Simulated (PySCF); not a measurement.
**Sb(2+): excitation energies in def2-QZVPPD with ECP28**

Wanted: the excitation energy of antimony, up a ladder of methods.

Program: PySCF 2.14.0. Level of theory: unrestricted determinants in a Gaussian basis, no spin-orbit coupling in the energies. These are calculated values, not measurements, unless marked.

**1. The system**

| Item | Value |
| --- | --- |
| Element | antimony (Z = 51) |
| Basis | def2-QZVPPD with the def2 core potential (28 electrons) (8s6p5d4f1g, 88 functions) |
| Hamiltonian | scalar relativity through the core potential |
| State 1 | Sb(2+): [Kr] 4d10 5s1 5p2, high-spin 4P determinant (an excited configuration) |
| State 2 | Sb(2+): [Kr] 4d10 5s2 5d1, 2D determinant (an excited configuration) |
| Needed too, but not shown | Sb(2+) [Kr] 4d10 5s2 5p1 (2P) |
| Methods | UHF, LDA, PBE, PBE0, r2SCAN, wB97X-V, B97-3, BLYP, M06-L, MP2 |
| Core shells frozen in the correlated runs | valence: 4s2 4p6 4d10; valence and next inner shell: nothing (for Sb(2+)) |

Outer shells as boxes (Hund's rule):

Sb2+ [Kr] 4d10 5s1 5p2
```
[Kr] core
4d [↑↓][↑↓][↑↓][↑↓][↑↓]
5s [↑ ]
5p [↑ ][↑ ][  ]
```

Sb2+ [Kr] 4d10 5s2 5d1
```
[Kr] core
4d [↑↓][↑↓][↑↓][↑↓][↑↓]
5s [↑↓]
5d [↑ ][  ][  ][  ][  ]
```

The runs were made by one driver on top of PySCF. The scripts below sum up each run's settings (the driver also hands on starting orbitals that pick excited configurations, and frozen orbitals as a list rather than a count), and the logs come from the driver's own runs. The driver starts from symmetry-adapted Hartree-Fock orbitals, holds the occupation by maximum overlap and uses a logarithmic radial grid for functionals, so a plain start would take other cycles.

The integrals over 88 functions and the set-up took 3.7 s of CPU time.

**2. Sb(2+) [Kr] 4d10 5s1 5p2, method by method**

#### UHF

input.py

```python
from pyscf import gto, scf, dft, mp, cc
import basis_set_exchange as bse
txt = bse.get_basis("def2-QZVPPD", elements=["Sb"], fmt="nwchem", header=False)
cut = txt.index("\nECP")
mol = gto.M(atom="Sb 0 0 0", charge=2, spin=3, symmetry="D2h",
            basis=gto.basis.parse(txt[:cut]),
            ecp={"Sb": gto.basis.parse_ecp(txt[cut:])})
mf = scf.UHF(mol)
mf.irrep_nelec = {'Ag': (4, 3), 'B1g': (1, 1), 'B2g': (1, 1), 'B3g': (1, 1), 'B1u': (2, 1), 'B2u': (2, 1), 'B3u': (1, 1)}
mf.kernel()
```

Log:

```text
damping factor = 0
level_shift factor = 0
DIIS = <class 'pyscf.scf.diis.CDIIS'>
diis_start_cycle = 1
diis_space = 10
diis_damp = 0
SCF conv_tol = 1e-09
SCF conv_tol_grad = None
number electrons alpha = 12  beta = 9
cycle= 1 E= -238.169821217281  delta_E= -0.0023  |g|= 0.0155  |ddm|= 0.0576
cycle= 2 E= -238.170013109168  delta_E= -0.000192  |g|= 0.00492  |ddm|= 0.0167
cycle= 3 E= -238.170035081304  delta_E= -2.2e-05  |g|= 0.000473  |ddm|= 0.0077
cycle= 4 E= -238.170035254612  delta_E= -1.73e-07  |g|= 8.65e-05  |ddm|= 0.000692
cycle= 5 E= -238.170035257459  delta_E= -2.85e-09  |g|= 1.91e-05  |ddm|= 9.44e-05
cycle= 6 E= -238.170035257571  delta_E= -1.12e-10  |g|= 1.53e-06  |ddm|= 2.08e-05
converged SCF energy = -238.170035257571  <S^2> = 3.7525927  2S+1 = 4.0012961
```

CPU time 2.4 s on a shared host, the integrals not counted.

The occupied shells:

| shell | electrons | mean orbital energy (eV) | spread (eV) | rms radius (bohr) |
| --- | --- | --- | --- | --- |
| 4s α | 1 | -197.53 | 0 | 0.849 |
| 4s β | 1 | -196.68 | 0 | 0.849 |
| 4p α | 3 | -144.89 | 0.159 | 0.916 |
| 4p β | 3 | -144.32 | 0.675 | 0.916 |
| 4d α | 5 | -63.931 | 0.470 | 1.10 |
| 4d β | 5 | -63.337 | 0.773 | 1.10 |
| 5s α | 1 | -37.238 | 0 | 2.25 |
| 5p α | 2 | -25.988 | 0 | 2.62 |

⟨S²⟩ = 3.753, ⟨L²⟩ = 2.01.

Energies and moments cover only the electrons outside the core potential.

#### LDA

Changes to input.py:

```diff
@@ -7,3 +7,3 @@
             ecp={"Sb": gto.basis.parse_ecp(txt[cut:])})
-mf = scf.UHF(mol)
+mf = dft.UKS(mol, xc="LDA,VWN")
 mf.irrep_nelec = {'Ag': (4, 3), 'B1g': (1, 1), 'B2g': (1, 1), 'B3g': (1, 1), 'B1u': (2, 1), 'B2u': (2, 1), 'B3u': (1, 1)}
```

Log:

```text
damping factor = 0
level_shift factor = 0
DIIS = <class 'pyscf.scf.diis.CDIIS'>
diis_start_cycle = 1
diis_space = 10
diis_damp = 0
SCF conv_tol = 1e-09
SCF conv_tol_grad = None
number electrons alpha = 12  beta = 9
XC functionals = LDA,VWN
    P. A. M. Dirac.,  Math. Proc. Cambridge Philos. Soc. 26, 376 (1930)
    F. Bloch.,  Z. Phys. 57, 545 (1929)
    S. H. Vosko, L. Wilk, and M. Nusair.,  Can. J. Phys. 58, 1200 (1980)
cycle= 1 E= -238.593775922187  delta_E= -0.00947  |g|= 0.0987  |ddm|= 0.274
cycle= 2 E= -238.594371404479  delta_E= -0.000595  |g|= 0.0777  |ddm|= 0.114
cycle= 3 E= -238.595508375437  delta_E= -0.00114  |g|= 0.00116  |ddm|= 0.0514
cycle= 4 E= -238.595508731718  delta_E= -3.56e-07  |g|= 1.41e-05  |ddm|= 0.00123
cycle= 5 E= -238.595508731791  delta_E= -7.32e-11  |g|= 1.82e-06  |ddm|= 2.6e-05
converged SCF energy = -238.595508731791  <S^2> = 3.7509529  2S+1 = 4.0004764
```

CPU time 1.4 s on a shared host, the integrals not counted.

#### PBE

Changes to input.py:

```diff
@@ -7,3 +7,3 @@
             ecp={"Sb": gto.basis.parse_ecp(txt[cut:])})
-mf = dft.UKS(mol, xc="LDA,VWN")
+mf = dft.UKS(mol, xc="PBE")
 mf.irrep_nelec = {'Ag': (4, 3), 'B1g': (1, 1), 'B2g': (1, 1), 'B3g': (1, 1), 'B1u': (2, 1), 'B2u': (2, 1), 'B3u': (1, 1)}
```

Log:

```text
damping factor = 0
level_shift factor = 0
DIIS = <class 'pyscf.scf.diis.CDIIS'>
diis_start_cycle = 1
diis_space = 10
diis_damp = 0
SCF conv_tol = 1e-09
SCF conv_tol_grad = None
number electrons alpha = 12  beta = 9
XC functionals = PBE
    J. P. Perdew, K. Burke, and M. Ernzerhof.,  Phys. Rev. Lett. 77, 3865 (1996)
    J. P. Perdew, K. Burke, and M. Ernzerhof.,  Phys. Rev. Lett. 78, 1396 (1997)
    J. P. Perdew, K. Burke, and M. Ernzerhof.,  Phys. Rev. Lett. 77, 3865 (1996)
    J. P. Perdew, K. Burke, and M. Ernzerhof.,  Phys. Rev. Lett. 78, 1396 (1997)
cycle= 1 E= -238.987579072099  delta_E= -0.0069  |g|= 0.0477  |ddm|= 0.242
cycle= 2 E= -238.987730214575  delta_E= -0.000151  |g|= 0.0368  |ddm|= 0.0583
cycle= 3 E= -238.987985971311  delta_E= -0.000256  |g|= 0.000766  |ddm|= 0.0243
cycle= 4 E= -238.987986111654  delta_E= -1.4e-07  |g|= 2.72e-05  |ddm|= 0.000774
cycle= 5 E= -238.987986111861  delta_E= -2.07e-10  |g|= 2.65e-06  |ddm|= 2.99e-05
converged SCF energy = -238.987986111861  <S^2> = 3.7510963  2S+1 = 4.0005481
```

CPU time 2.4 s on a shared host, the integrals not counted.

#### PBE0

Changes to input.py:

```diff
@@ -7,3 +7,3 @@
             ecp={"Sb": gto.basis.parse_ecp(txt[cut:])})
-mf = dft.UKS(mol, xc="PBE")
+mf = dft.UKS(mol, xc="PBE0")
 mf.irrep_nelec = {'Ag': (4, 3), 'B1g': (1, 1), 'B2g': (1, 1), 'B3g': (1, 1), 'B1u': (2, 1), 'B2u': (2, 1), 'B3u': (1, 1)}
```

Log:

```text
damping factor = 0
level_shift factor = 0
DIIS = <class 'pyscf.scf.diis.CDIIS'>
diis_start_cycle = 1
diis_space = 10
diis_damp = 0
SCF conv_tol = 1e-09
SCF conv_tol_grad = None
number electrons alpha = 12  beta = 9
XC functionals = PBE0
    C. Adamo and V. Barone.,  J. Chem. Phys. 110, 6158 (1999)
    M. Ernzerhof and G. E. Scuseria.,  J. Chem. Phys. 110, 5029 (1999)
cycle= 1 E= -239.014214927265  delta_E= -0.00451  |g|= 0.0269  |ddm|= 0.18
cycle= 2 E= -239.014311880771  delta_E= -9.7e-05  |g|= 0.0162  |ddm|= 0.0399
cycle= 3 E= -239.014361465898  delta_E= -4.96e-05  |g|= 0.000898  |ddm|= 0.0108
cycle= 4 E= -239.014361682187  delta_E= -2.16e-07  |g|= 4.1e-05  |ddm|= 0.00134
cycle= 5 E= -239.01436168305  delta_E= -8.63e-10  |g|= 5.84e-06  |ddm|= 4.74e-05
converged SCF energy = -239.01436168305  <S^2> = 3.7512784  2S+1 = 4.0006391
```

It used 2.9 s of CPU time after the integrals (shared host).

#### r2SCAN

Changes to input.py:

```diff
@@ -7,3 +7,3 @@
             ecp={"Sb": gto.basis.parse_ecp(txt[cut:])})
-mf = dft.UKS(mol, xc="PBE0")
+mf = dft.UKS(mol, xc="R2SCAN")
 mf.irrep_nelec = {'Ag': (4, 3), 'B1g': (1, 1), 'B2g': (1, 1), 'B3g': (1, 1), 'B1u': (2, 1), 'B2u': (2, 1), 'B3u': (1, 1)}
```

Log:

```text
damping factor = 0
level_shift factor = 0
DIIS = <class 'pyscf.scf.diis.CDIIS'>
diis_start_cycle = 1
diis_space = 10
diis_damp = 0
SCF conv_tol = 1e-09
SCF conv_tol_grad = None
number electrons alpha = 12  beta = 9
XC functionals = R2SCAN
    J. W. Furness, A. D. Kaplan, J. Ning, J. P. Perdew, and J. Sun.,  J. Phys. Chem. Lett. 11, 8208-8215 (2020)
    J. W. Furness, A. D. Kaplan, J. Ning, J. P. Perdew, and J. Sun.,  J. Phys. Chem. Lett. 11, 9248-9248 (2020)
    J. W. Furness, A. D. Kaplan, J. Ning, J. P. Perdew, and J. Sun.,  J. Phys. Chem. Lett. 11, 8208-8215 (2020)
    J. W. Furness, A. D. Kaplan, J. Ning, J. P. Perdew, and J. Sun.,  J. Phys. Chem. Lett. 11, 9248-9248 (2020)
cycle= 1 E= -239.101297793112  delta_E= -0.00546  |g|= 0.0173  |ddm|= 0.201
cycle= 2 E= -239.101338853221  delta_E= -4.11e-05  |g|= 0.0111  |ddm|= 0.0269
cycle= 3 E= -239.101362192438  delta_E= -2.33e-05  |g|= 0.000858  |ddm|= 0.00754
cycle= 4 E= -239.101362354567  delta_E= -1.62e-07  |g|= 4.84e-05  |ddm|= 0.000992
cycle= 5 E= -239.101362355183  delta_E= -6.15e-10  |g|= 4.11e-06  |ddm|= 5.34e-05
converged SCF energy = -239.101362355183  <S^2> = 3.7524323  2S+1 = 4.001216
```

It used 5.2 s of CPU time after the integrals (shared host).

#### wB97X-V

Changes to input.py:

```diff
@@ -7,3 +7,3 @@
             ecp={"Sb": gto.basis.parse_ecp(txt[cut:])})
-mf = dft.UKS(mol, xc="R2SCAN")
+mf = dft.UKS(mol, xc="WB97X_V")
 mf.irrep_nelec = {'Ag': (4, 3), 'B1g': (1, 1), 'B2g': (1, 1), 'B3g': (1, 1), 'B1u': (2, 1), 'B2u': (2, 1), 'B3u': (1, 1)}
```

Log:

```text
damping factor = 0
level_shift factor = 0
DIIS = <class 'pyscf.scf.diis.CDIIS'>
diis_start_cycle = 1
diis_space = 10
diis_damp = 0
SCF conv_tol = 1e-09
SCF conv_tol_grad = None
number electrons alpha = 12  beta = 9
XC functionals = WB97X_V
    N. Mardirossian and M. Head-Gordon.,  Phys. Chem. Chem. Phys. 16, 9904-9924 (2014)
NLC functional = WB97X_V
cycle= 1 E= -238.983645993439  delta_E= -0.00472  |g|= 0.0245  |ddm|= 0.18
cycle= 2 E= -238.983836977493  delta_E= -0.000191  |g|= 0.0102  |ddm|= 0.0459
cycle= 3 E= -238.983860106506  delta_E= -2.31e-05  |g|= 0.00217  |ddm|= 0.00875
cycle= 4 E= -238.983861998924  delta_E= -1.89e-06  |g|= 0.000116  |ddm|= 0.0044
cycle= 5 E= -238.983862011342  delta_E= -1.24e-08  |g|= 1.77e-05  |ddm|= 0.000303
cycle= 6 E= -238.983862019139  delta_E= -7.8e-09  |g|= 1.93e-06  |ddm|= 3.69e-05
cycle= 7 E= -238.983862011647  delta_E= 7.49e-09  |g|= 7.51e-07  |ddm|= 1.11e-05
cycle= 8 E= -238.983862011647  delta_E= 8.53e-14  |g|= 3.38e-07  |ddm|= 4.53e-06
converged SCF energy = -238.983862011647  <S^2> = 3.7511606  2S+1 = 4.0005803
```

It used 9.6 s of CPU time after the integrals (shared host).

#### B97-3

Changes to input.py:

```diff
@@ -7,3 +7,3 @@
             ecp={"Sb": gto.basis.parse_ecp(txt[cut:])})
-mf = dft.UKS(mol, xc="WB97X_V")
+mf = dft.UKS(mol, xc="HYB_GGA_XC_B97_3")
 mf.irrep_nelec = {'Ag': (4, 3), 'B1g': (1, 1), 'B2g': (1, 1), 'B3g': (1, 1), 'B1u': (2, 1), 'B2u': (2, 1), 'B3u': (1, 1)}
```

Log:

```text
damping factor = 0
level_shift factor = 0
DIIS = <class 'pyscf.scf.diis.CDIIS'>
diis_start_cycle = 1
diis_space = 10
diis_damp = 0
SCF conv_tol = 1e-09
SCF conv_tol_grad = None
number electrons alpha = 12  beta = 9
XC functionals = HYB_GGA_XC_B97_3
    T. W. Keal and D. J. Tozer.,  J. Chem. Phys. 123, 121103 (2005)
cycle= 1 E= -239.053212573514  delta_E= -0.0048  |g|= 0.0246  |ddm|= 0.172
cycle= 2 E= -239.053337349695  delta_E= -0.000125  |g|= 0.0132  |ddm|= 0.0399
cycle= 3 E= -239.053372841473  delta_E= -3.55e-05  |g|= 0.00208  |ddm|= 0.00967
cycle= 4 E= -239.053374217227  delta_E= -1.38e-06  |g|= 0.000118  |ddm|= 0.00356
cycle= 5 E= -239.053374223043  delta_E= -5.82e-09  |g|= 1.09e-05  |ddm|= 0.00021
cycle= 6 E= -239.053374223101  delta_E= -5.78e-11  |g|= 1.19e-06  |ddm|= 2.53e-05
converged SCF energy = -239.053374223101  <S^2> = 3.7507384  2S+1 = 4.0003692
```

It used 3.8 s of CPU time after the integrals (shared host).

#### BLYP

Changes to input.py:

```diff
@@ -7,3 +7,3 @@
             ecp={"Sb": gto.basis.parse_ecp(txt[cut:])})
-mf = dft.UKS(mol, xc="HYB_GGA_XC_B97_3")
+mf = dft.UKS(mol, xc="BLYP")
 mf.irrep_nelec = {'Ag': (4, 3), 'B1g': (1, 1), 'B2g': (1, 1), 'B3g': (1, 1), 'B1u': (2, 1), 'B2u': (2, 1), 'B3u': (1, 1)}
```

Log:

```text
damping factor = 0
level_shift factor = 0
DIIS = <class 'pyscf.scf.diis.CDIIS'>
diis_start_cycle = 1
diis_space = 10
diis_damp = 0
SCF conv_tol = 1e-09
SCF conv_tol_grad = None
number electrons alpha = 12  beta = 9
XC functionals = BLYP
    A. D. Becke.,  Phys. Rev. A 38, 3098 (1988)
    C. Lee, W. Yang, and R. G. Parr.,  Phys. Rev. B 37, 785 (1988)
    B. Miehlich, A. Savin, H. Stoll, and H. Preuss.,  Chem. Phys. Lett. 157, 200 (1989)
cycle= 1 E= -238.946007829746  delta_E= -0.00814  |g|= 0.0494  |ddm|= 0.265
cycle= 2 E= -238.946165864018  delta_E= -0.000158  |g|= 0.0385  |ddm|= 0.0601
cycle= 3 E= -238.946445473227  delta_E= -0.00028  |g|= 0.000792  |ddm|= 0.0254
cycle= 4 E= -238.946445630796  delta_E= -1.58e-07  |g|= 1.69e-05  |ddm|= 0.000814
cycle= 5 E= -238.946445630877  delta_E= -8.08e-11  |g|= 1.87e-06  |ddm|= 3.16e-05
converged SCF energy = -238.946445630877  <S^2> = 3.7506603  2S+1 = 4.0003302
```

It used 2.9 s of CPU time after the integrals (shared host).

#### M06-L

Changes to input.py:

```diff
@@ -7,3 +7,3 @@
             ecp={"Sb": gto.basis.parse_ecp(txt[cut:])})
-mf = dft.UKS(mol, xc="BLYP")
+mf = dft.UKS(mol, xc="M06L")
 mf.irrep_nelec = {'Ag': (4, 3), 'B1g': (1, 1), 'B2g': (1, 1), 'B3g': (1, 1), 'B1u': (2, 1), 'B2u': (2, 1), 'B3u': (1, 1)}
```

Log:

```text
damping factor = 0
level_shift factor = 0
DIIS = <class 'pyscf.scf.diis.CDIIS'>
diis_start_cycle = 1
diis_space = 10
diis_damp = 0
SCF conv_tol = 1e-09
SCF conv_tol_grad = None
number electrons alpha = 12  beta = 9
XC functionals = M06L
    Y. Zhao and D. G. Truhlar.,  J. Chem. Phys. 125, 194101 (2006)
    Y. Zhao and D. G. Truhlar.,  J. Chem. Phys. 125, 194101 (2006)
    Y. Zhao and D. G. Truhlar.,  Theor. Chem. Acc. 120, 215 (2008)
cycle= 1 E= -239.165037339777  delta_E= -0.00458  |g|= 0.00945  |ddm|= 0.268
cycle= 2 E= -239.16509042999  delta_E= -5.31e-05  |g|= 0.00248  |ddm|= 0.0465
cycle= 3 E= -239.165093355997  delta_E= -2.93e-06  |g|= 0.00127  |ddm|= 0.00785
cycle= 4 E= -239.165093779633  delta_E= -4.24e-07  |g|= 0.000269  |ddm|= 0.00268
cycle= 5 E= -239.165093800676  delta_E= -2.1e-08  |g|= 1.44e-05  |ddm|= 0.00083
cycle= 6 E= -239.165093800808  delta_E= -1.32e-10  |g|= 1.49e-06  |ddm|= 7.05e-05
converged SCF energy = -239.165093800808  <S^2> = 3.7516674  2S+1 = 4.0008336
```

It used 5.2 s of CPU time after the integrals (shared host).

**3. Sb(2+) [Kr] 4d10 5s1 5p2, continued**

#### MP2 (valence)

Edit input.py of step 2 so:

```diff
@@ -7,4 +7,5 @@
             ecp={"Sb": gto.basis.parse_ecp(txt[cut:])})
-mf = dft.UKS(mol, xc="M06L")
+mf = scf.UHF(mol)
 mf.irrep_nelec = {'Ag': (4, 3), 'B1g': (1, 1), 'B2g': (1, 1), 'B3g': (1, 1), 'B1u': (2, 1), 'B2u': (2, 1), 'B3u': (1, 1)}
 mf.kernel()
+mp.UMP2(mf, frozen=9).kernel()
```

No log was kept for this step.

CPU time 0.38 s on a shared host, the integrals not counted.

With 3 electrons correlated, the MP2 correlation energy is -0.00803 hartree (-0.00803 same spin, 0.00000 opposite spin); the SCS form gives -0.00268. Largest pairs of shells: 5p-5p -0.0047, 5s-5p -0.0033, 5s-5s 0.0000.

#### MP2 (valence and next inner shell)

Changes to input.py:

```diff
@@ -10,2 +10,2 @@
 mf.kernel()
-mp.UMP2(mf, frozen=9).kernel()
+mp.UMP2(mf, frozen=0).kernel()
```

No log was kept for this step.

It used 1.8 s of CPU time after the integrals (shared host).

With 21 electrons correlated, the MP2 correlation energy is -0.57891 hartree (-0.21396 same spin, -0.36494 opposite spin); the SCS form gives -0.50925. Largest pairs of shells: 4d-4d -0.3362, 4p-4d -0.0802, 4d-5p -0.0462, 4p-4p -0.0347, 4d-5s -0.0279.

Radial density 4πr²ρ of Sb(2+) at UHF, the electrons outside the core potential:

| r (bohr) | density | spin density |
| --- | --- | --- |
| 0.00408 | 2.37e-05 | 0.000 |
| 0.00686 | 5.99e-05 | 0.000 |
| 0.0115 | 0.000137 | 0.000 |
| 0.0194 | 0.000279 | 0.000 |
| 0.0326 | 0.000476 | 0.000 |
| 0.0549 | 0.000786 | 0.000 |
| 0.0923 | 0.00275 | 0.000 |
| 0.155 | 0.0268 | 0.000 |
| 0.261 | 0.412 | 0.004 |
| 0.439 | 6.54 | 0.118 |
| 0.739 | 24.6 | 0.170 |
| 1.24 | 10.3 | 0.344 |
| 2.09 | 2.31 | 1.722 |
| 3.52 | 0.437 | 0.434 |
| 5.92 | 0.00595 | 0.006 |

(Part 1 of 2 ends here.)
